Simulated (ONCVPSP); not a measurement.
# In: generating and testing an ONCV potential

Task: generate the file, and judge it by its errors in other configurations, its logarithmic derivatives, its ghosts and its cutoff.

The numbers are computed with ONCVPSP 4.0.1.1 (patched build) (PBEsol, scalar-relativistic, spin-unpolarised reference atom).

## Step 1: The atom and the settings

The settings as typed:

| Item | Value |
| --- | --- |
| element | indium (In, Z = 49) |
| type | optimised norm-conserving Vanderbilt (ONCV) |
| frozen core | [Kr] |
| valence charge | 13 |
| reference configuration | 4d10 5s2 5p1 |
| partial waves | 5s: rc 1.60 bohr, ncon 3, nbas 8, qcut 3.7 1/bohr, 2 projectors, debl 3.3 Ha; 5p: rc 3.00 bohr, ncon 4, nbas 7, qcut 3 1/bohr, 2 projectors, debl 1.1 Ha; 4d: rc 1.05 bohr, ncon 3, nbas 7, qcut 7.7 1/bohr, 1 projector |
| local potential | polynomial inside 0.90 bohr (lpopt 2, dvloc0 3 Ha) |
| core correction | Teter function, fcfact 5.75, rcfact 1.75 |

The outer shells as boxes (Hund's rule for the drawing; the calculation is spin-unpolarised):

```
[Kr] core
4d [↑↓][↑↓][↑↓][↑↓][↑↓]
5s [↑↓]
5p [↑ ][  ][  ]
```

## Step 2: Generating the potential

In.dat reads:

```
# ATOM AND REFERENCE CONFIGURATION
# atsym  z   nc   nv     iexc    psfile
  In 49.00    8    3  -116133      upf
#
#   n    l    f
    1    0    2.00
    2    0    2.00
    2    1    6.00
    3    0    2.00
    3    1    6.00
    3    2   10.00
    4    0    2.00
    4    1    6.00
    4    2   10.00
    5    0    2.00
    5    1    1.00
#
# PSEUDOPOTENTIAL AND OPTIMIZATION
# lmax
    2
#
#   l,   rc,      ep,       ncon, nbas, qcut
    0    1.60    0.00    3    8    3.70
    1    3.00    0.00    4    7    3.00
    2    1.05    0.00    3    7    7.70
#
# LOCAL POTENTIAL
# lloc, lpopt,  rc(5),   dvloc0
    4    2    0.90    3.00
#
# VANDERBILT-KLEINMAN-BYLANDER PROJECTORs
# l, nproj, debl
    0    2    3.30
    1    2    1.10
    2    1    1.80
#
# MODEL CORE CHARGE
# icmod, fcfact, rcfact
    3    5.75    1.75
#
# LOG DERIVATIVE ANALYSIS
# epsh1, epsh2, depsh
   -2.00    5.00    0.02
#
# OUTPUT GRID
# rlmax, drl
    6.00    0.01
#
# TEST CONFIGURATIONS
# ncnf
    4
# nvcnf
#   n    l    f
    3
    4    2   10.00
    5    0    2.00
    5    1    0.00
#
    3
    4    2   10.00
    5    0    1.00
    5    1    0.00
#
    3
    4    2   10.00
    5    0    0.00
    5    1    0.00
#
    3
    4    2    9.00
    5    0    0.00
    5    1    0.00
#
```

Launch:

```bash
$ oncvpsp.x < In.dat > In.out
```

Output in In.out (without the consistency checks and plot data):

```text
ONCVPSP  (Optimized Norm-Conservinng Vanderbilt PSeudopotential)
scalar-relativistic version 4.0.1.1, modified

#   n    l    f        energy (Ha)
    1    0    2.00    -1.0194076E+03
    2    0    2.00    -1.5264411E+02
    2    1    6.00    -1.3702983E+02
    3    0    2.00    -2.8956103E+01
    3    1    6.00    -2.3843689E+01
    3    2   10.00    -1.5901079E+01
    4    0    2.00    -4.3917621E+00
    4    1    6.00    -2.8671388E+00
    4    2   10.00    -6.8321115E-01
    5    0    2.00    -3.0339436E-01
    5    1    1.00    -9.2565095E-02

Reference configufation results
  iterations    23
  all-electron total energy (Ha)   -5.87895926D+03

Begin loop to  construct optimized pseudo wave functions
and semi-local pseudopoentials for all angular momenta

   Wellstate for l =  0  n =  7
     eigenvalue =   2.9966
     asymptotic potential =   3.4966
     half-point radius =  3.4106

Calculating optimized projector #   1

 for l=   0

    Fraction of norm inside rc  0.115574
    Optimizing pswf for qcut=   3.71 a_B^-1,  ecut=   6.89 Ha
    Residual kinetic energy error=  4.48D-03 Ha

    Energy error per electron        Cutoff
         Ha          eV             Ha
         0.01000     0.27211        3.56
         0.00100     0.02721       52.23
         0.00010     0.00272       88.93
         0.00001     0.00027      117.61

Calculating optimized projector #   2

 for l=   0

    Fraction of norm inside rc  0.097495
    Optimizing pswf for qcut=   3.71 a_B^-1,  ecut=   6.89 Ha
    Residual kinetic energy error=  2.92D-02 Ha

    Energy error per electron        Cutoff
         Ha          eV             Ha
         0.01000     0.27211        7.53
         0.00100     0.02721        9.07
         0.00010     0.00272       27.30
         0.00001     0.00027      118.45

   Wellstate for l =  1  n =  7
     eigenvalue =   1.0074
     asymptotic potential =   1.5074
     half-point radius =  6.3625

Calculating optimized projector #   1

 for l=   1

    Fraction of norm inside rc  0.377478
    Optimizing pswf for qcut=   3.00 a_B^-1,  ecut=   4.50 Ha
    Residual kinetic energy error=  1.21D-04 Ha

    Energy error per electron        Cutoff
         Ha          eV             Ha
         0.01000     0.27211        0.91
         0.00100     0.02721        2.12
         0.00010     0.00272        5.03
         0.00001     0.00027       14.48

Calculating optimized projector #   2

 for l=   1

    Fraction of norm inside rc  0.155131
    Optimizing pswf for qcut=   3.00 a_B^-1,  ecut=   4.50 Ha
    Residual kinetic energy error=  1.25D-03 Ha

    Energy error per electron        Cutoff
         Ha          eV             Ha
         0.01000     0.27211        2.48
         0.00100     0.02721        4.77
         0.00010     0.00272       11.73
         0.00001     0.00027       19.56

Calculating optimized projector #   1

 for l=   2

    Fraction of norm inside rc  0.459570
    Optimizing pswf for qcut=   7.71 a_B^-1,  ecut=  29.72 Ha
    Residual kinetic energy error=  1.02D-02 Ha

    Energy error per electron        Cutoff
         Ha          eV             Ha
         0.01000     0.27211       29.79
         0.00100     0.02721       99.98
         0.00010     0.00272      186.11

Construct Vanderbilt / Kleinmman-Bylander projectors

B matrix Hermiticity error, ll=   0
   1   2   -1.9843E-04

  Orthonormal projector coefficients  7.8589E+00  5.3853E+00

B matrix Hermiticity error, ll=   1
   1   2   -3.5802E-05

  Orthonormal projector coefficients  5.1261E+00  3.9236E-01

Model core correction analysis
  based on d2Exc/dn_idn_j

d2excae - all-electron derivatives

   -2.082488D-02   -6.702240D-03   -2.720693D-03
   -6.701514D-03   -2.678364D-02   -2.132056D-02
   -2.720237D-03   -2.131551D-02   -2.718658D-02

d2excps - pseudofunction derivatives with no core correction

   -3.341628D-02   -7.808588D-03   -3.125148D-03
   -7.807829D-03   -2.721855D-02   -2.136008D-02
   -3.124719D-03   -2.135519D-02   -2.710393D-02

rms 2nd derivative error    4.236321E-03

rmatch, rhocmatch    0.9579   11.0210

Teter function model core charge with specified parameters

d2excps - pseudofunction derivatives with core correction

   -1.597812D-02   -5.634305D-03   -2.461491D-03
   -5.633947D-03   -2.528669D-02   -2.070398D-02
   -2.461101D-03   -2.069790D-02   -2.685690D-02

rms 2nd derivative error    1.795573E-03

Pseudoatom total energy  -57.778939

Diagnostic tests using Vanderbilt-Kleinman-Bylander pseudopotentials
  1 or more projectors used as specified by nproj input data

   l    rcore       rmatch      e in        delta e   norm test  slope test

   0   1.6022688   1.6509171  -0.3033944  -0.0000459   0.9999107   1.0002009
run_diag: lschvkbbe ERROR   2   1   0  60  2.99660565E+00  2.64694508E+00
   0   1.6022688   1.6509171   2.9966056  -0.3496606   0.1820311   0.2446313

   1   3.0027788   3.0939497  -0.0925651  -0.0000002   1.0000080   1.0000141
   1   3.0027788   3.0939497   1.0074349   0.0000034   1.0000349   1.0000349

   2   1.0540876   1.0860920  -0.6832111  -0.0001878   0.9999799   0.9995225

 Testing for bound ghosts
   n   l    E NL Schr. Eq   E Basis Diag.   E Cutoff

       0                       -3.066855    134.40  WARNING - GHOST(-)
   1   0       -0.303440       -0.272147    134.40

   2   1       -0.092565       -0.089785     24.51

   3   2       -0.683399       -0.668564    165.01

 Testing for highly-localized positive-energy ghosts
       l    <radius>/rc     E Basis Diag.   E Cutoff

       1        0.231449        0.642784     24.51  WARNING - GHOST(+)

Test configuration 0

   n   l     f        eae           eps        diff
   1   0  2.0000-1019.40761913
   2   0  2.0000 -152.64411372
   2   1  6.0000 -137.02982761
   3   0  2.0000  -28.95610255
   3   1  6.0000  -23.84368892
   3   2 10.0000  -15.90107911
   4   0  2.0000   -4.39176215
   4   1  6.0000   -2.86713883
   4   2 10.0000   -0.68321115   -0.68339890   -1.88D-04
   5   0  2.0000   -0.30339436   -0.30344024   -4.59D-05
   5   1  1.0000   -0.09256510   -0.09256525   -1.57D-07

    Total energies and differences
      AE_ref= -5.87895926D+03  AE_tst= -5.87895926D+03  dif=  0.00D+00
      PS_ref= -5.77789390D+01  PS_tst= -5.77789390D+01  dif= -1.42D-14
      PSP excitation error=  1.42D-14

Test configuration 1

   n   l     f        eae           eps        diff
   1   0  2.0000-1019.68471427
   2   0  2.0000 -152.91972219
   2   1  6.0000 -137.30561248
   3   0  2.0000  -29.23151683
   3   1  6.0000  -24.11911570
   3   2 10.0000  -16.17643339
   4   0  2.0000   -4.66723114
   4   1  6.0000   -3.14276947
   4   2 10.0000   -0.95816426   -0.95783149    3.33D-04
   5   0  2.0000   -0.55067969   -0.55129655   -6.17D-04

    Total energies and differences
      AE_ref= -5.87895926D+03  AE_tst= -5.87876225D+03  dif=  1.97D-01
      PS_ref= -5.77789390D+01  PS_tst= -5.75817415D+01  dif=  1.97D-01
      PSP excitation error= -1.80D-04

Test configuration 2

   n   l     f        eae           eps        diff
   1   0  2.0000-1020.07826047
   2   0  2.0000 -153.30848233
   2   1  6.0000 -137.69465291
   3   0  2.0000  -29.62076291
   3   1  6.0000  -24.50835194
   3   2 10.0000  -16.56537994
   4   0  2.0000   -5.05673709
   4   1  6.0000   -3.53224570
   4   2 10.0000   -1.34262544   -1.34293319   -3.08D-04
   5   0  1.0000   -0.87037511   -0.87476436   -4.39D-03

    Total energies and differences
      AE_ref= -5.87895926D+03  AE_tst= -5.87805377D+03  dif=  9.05D-01
      PS_ref= -5.77789390D+01  PS_tst= -5.68710261D+01  dif=  9.08D-01
      PSP excitation error= -2.42D-03

Test configuration 3

psatom: WARNING lschvkbb convergence error n,l,iter=   2   1   4
ea(ii),et,emin,emax -1.001907E-01 -1.102098E-01 -1.102098E-01 -1.102098E-01
run_config: WARNING for fully non-local PS atom, stg. 1
 WARNING no output for configuration 4

Test configuration 4

psatom: WARNING lschvkbb convergence error n,l,iter=   2   1   3
ea(ii),et,emin,emax -9.256525E-02 -1.018218E-01 -1.018218E-01 -1.018218E-01
run_config: WARNING for fully non-local PS atom, stg. 1
 WARNING no output for configuration 5
```

It took 5.2 s on 1 thread of Neoverse-N1, shared host.

Partial waves on a coarse radial grid (AE all-electron, PS pseudo):

```csv
r (bohr),5s AE,5s PS,4d AE,4d PS
0.150,0.0068,0.0167,-0.4426,0.0203
0.300,0.1849,0.0331,-0.3580,0.1489
0.450,-0.1030,0.0621,0.1826,0.4057
0.600,-0.3057,0.1031,0.6476,0.7034
0.750,-0.2982,0.1493,0.9043,0.9343
0.900,-0.1560,0.2105,0.9884,1.0039
1.050,0.0346,0.2831,0.9665,0.9665
1.200,0.2209,0.3477,0.8908,0.8908
1.350,0.3791,0.4153,0.7937,0.7937
1.500,0.5019,0.5043,0.6927,0.6927
1.650,0.5902,0.5902,0.5968,0.5967
1.800,0.6483,0.6483,0.5099,0.5098
1.950,0.6815,0.6815,0.4332,0.4332
2.100,0.6949,0.6949,0.3668,0.3667
2.250,0.6930,0.6930,0.3098,0.3097
2.400,0.6795,0.6795,0.2612,0.2611
2.550,0.6576,0.6576,0.2199,0.2199
2.700,0.6297,0.6297,0.1850,0.1850
2.850,0.5978,0.5978,0.1555,0.1555
3.000,0.5635,0.5634,0.1307,0.1306
3.150,0.5279,0.5279,0.1097,0.1097
3.300,0.4920,0.4920,0.0921,0.0921
3.450,0.4566,0.4565,0.0773,0.0773
3.600,0.4220,0.4220,0.0649,0.0649
3.750,0.3888,0.3887,0.0544,0.0544
3.900,0.3570,0.3570,0.0456,0.0456
```

Densities times 4π (e/bohr³); a dash where the program caps the true core:

| r (bohr) | pseudo valence | true core | model core |
| --- | --- | --- | --- |
| 0.150 | 0.2078 | – | 61.78 |
| 0.450 | 8.171 | – | 50.38 |
| 0.750 | 15.61 | 23.47 | 33.22 |
| 1.050 | 8.642 | 7.348 | 17.38 |
| 1.350 | 3.68 | 1.651 | 6.97 |
| 1.650 | 1.607 | 0.3307 | 2.003 |
| 1.950 | 0.7869 | 0.06444 | 0.3572 |
| 2.250 | 0.4292 | 0.01258 | 0.02524 |
| 2.550 | 0.2529 | 0.002485 | 0.0001068 |
| 2.850 | 0.1558 | 0.0004973 | 0.00126 |
| 3.150 | 0.09853 | 0.0001007 | 0.0001951 |
| 3.450 | 0.06344 | 2.064e-05 | 1.819e-05 |
| 3.750 | 0.04136 | 4.241e-06 | 5.493e-05 |

## Step 3: Transferability, from the output's test configurations

2 tests gave no usable energy difference (4d10 5s0 5p0; 4d9 5s0 5p0).

Excitation and ionisation energies from 4d10 5s2 5p1, with the error of the potential.

```csv
valence configuration,charge,ΔE all-electron (eV),error AE − PS (meV)
4d10 5s2 5p0,+1,5.361,-4.9
4d10 5s1 5p0,+2,24.640,-66
```

## Step 4: Scattering by logarithmic derivatives

Taken from the files of the generation run. The phase is arctan(r·R′/R) of the radial function R, unwrapped, with energies in Ha. A pole is an energy at which the radial function vanishes at the test radius. The pseudo phase is shifted by a multiple of π to meet the all-electron one at the reference energy. Levels narrower than the energy grid can be missing from the poles. The last column is the largest difference on the grid between −0.5 and +0.5 Ha.

```tsv
channel	radius (bohr)	reference (Ha)	poles AE	poles PS	window around the reference with phases within 0.05 rad (Ha)	largest difference near zero (rad)
s	1.62	-0.30	none	none	the whole range	0.002
p	3.04	-0.09	0.58, 3.59	0.57, 0.66, 3.59	below 0.6	0.001
d	1.07	-0.68	4.07	4.01	the whole range	0.000
```

Phases (rad) along the scan:

| E (Ha) | s AE | s PS | d AE | d PS |
| --- | --- | --- | --- | --- |
| -1.98 | 1.163 | 1.186 | -0.274 | -0.278 |
| -1.62 | 1.091 | 1.104 | -0.515 | -0.517 |
| -1.26 | 0.994 | 1.000 | -0.721 | -0.722 |
| -0.90 | 0.854 | 0.856 | -0.886 | -0.886 |
| -0.54 | 0.640 | 0.640 | -1.016 | -1.016 |
| -0.18 | 0.308 | 0.308 | -1.118 | -1.118 |
| 0.18 | -0.136 | -0.135 | -1.199 | -1.199 |
| 0.54 | -0.562 | -0.560 | -1.264 | -1.265 |
| 0.90 | -0.865 | -0.863 | -1.318 | -1.319 |
| 1.26 | -1.059 | -1.057 | -1.363 | -1.364 |
| 1.62 | -1.186 | -1.185 | -1.401 | -1.402 |
| 1.98 | -1.274 | -1.274 | -1.434 | -1.436 |
| 2.34 | -1.338 | -1.338 | -1.464 | -1.465 |
| 2.70 | -1.387 | -1.387 | -1.490 | -1.492 |
| 3.06 | -1.426 | -1.426 | -1.513 | -1.516 |
| 3.42 | -1.458 | -1.458 | -1.535 | -1.538 |
| 3.78 | -1.485 | -1.485 | -1.555 | -1.558 |
| 4.14 | -1.508 | -1.508 | -1.575 | -1.578 |
| 4.50 | -1.529 | -1.529 | -1.593 | -1.596 |
| 4.86 | -1.548 | -1.547 | -1.610 | -1.614 |

## Step 5: Convergence and ghost test

From the same output: the cutoffs (Ha) at which the residual kinetic energy of the hardest occupied pseudo-wave falls to 1 and 0.1 mHa per electron are 100 Ha and 186 Ha.

The program's own ghost test: GHOST(-) flagged for s at -83.5 eV; GHOST(+) flagged for p at 17.5 eV.

Cutoff (Ha) at which the first wave of each channel reaches a given error (Ha per electron):

| error | s | p | d |
| --- | --- | --- | --- |
| 1.0e-02 | 3.6 | 0.9 | 29.8 |
| 3.2e-03 | 15.3 | 1.3 | 45.6 |
| 1.0e-03 | 52.2 | 2.1 | 100.0 |
| 3.2e-04 | 81.2 | 3.7 | 159.6 |
| 1.0e-04 | 88.9 | 5.0 | 186.1 |
| 3.2e-05 | 95.9 | 10.8 | 251.1 |

## Step 6: Summary of results

| quantity | value |
| --- | --- |
| cutoffs for 1 and 0.1 mHa per electron, occupied waves | 100 Ha and 186 Ha |
| bound ghosts | s at -83.45 eV |
| GHOST(+) flags | p at 17 eV |
| largest test error (AE − PS) | -66 meV, for 4d10 5s1 5p0 (2 tests unsolved) |
| largest phase difference near zero energy, channels read | 0.002 rad |
| rms error of d²Exc/dn², without and with the model core | 4.24 and 1.80 mHa |

**Reading.** A bound ghost (s) makes it unfit for use: electrons can fall into a state that the atom doesn't have. By total energies transferability is fair where solved: the largest error is 66 meV on 24.6 eV, for 4d10 5s1 5p0. Of the tests 2 gave no usable energy difference, which is a warning in itself. The potential is very hard: the looser tolerance needs 100 Ha. At the looser tolerance the 4d wave is the slowest; 5s needs 52 Ha. Near zero energy the phases of the channels with partial waves agree within 0.002 rad. The program also flags highly localised states, GHOST(+) (p). These are tests on the free atom; a crystal test is still owed.
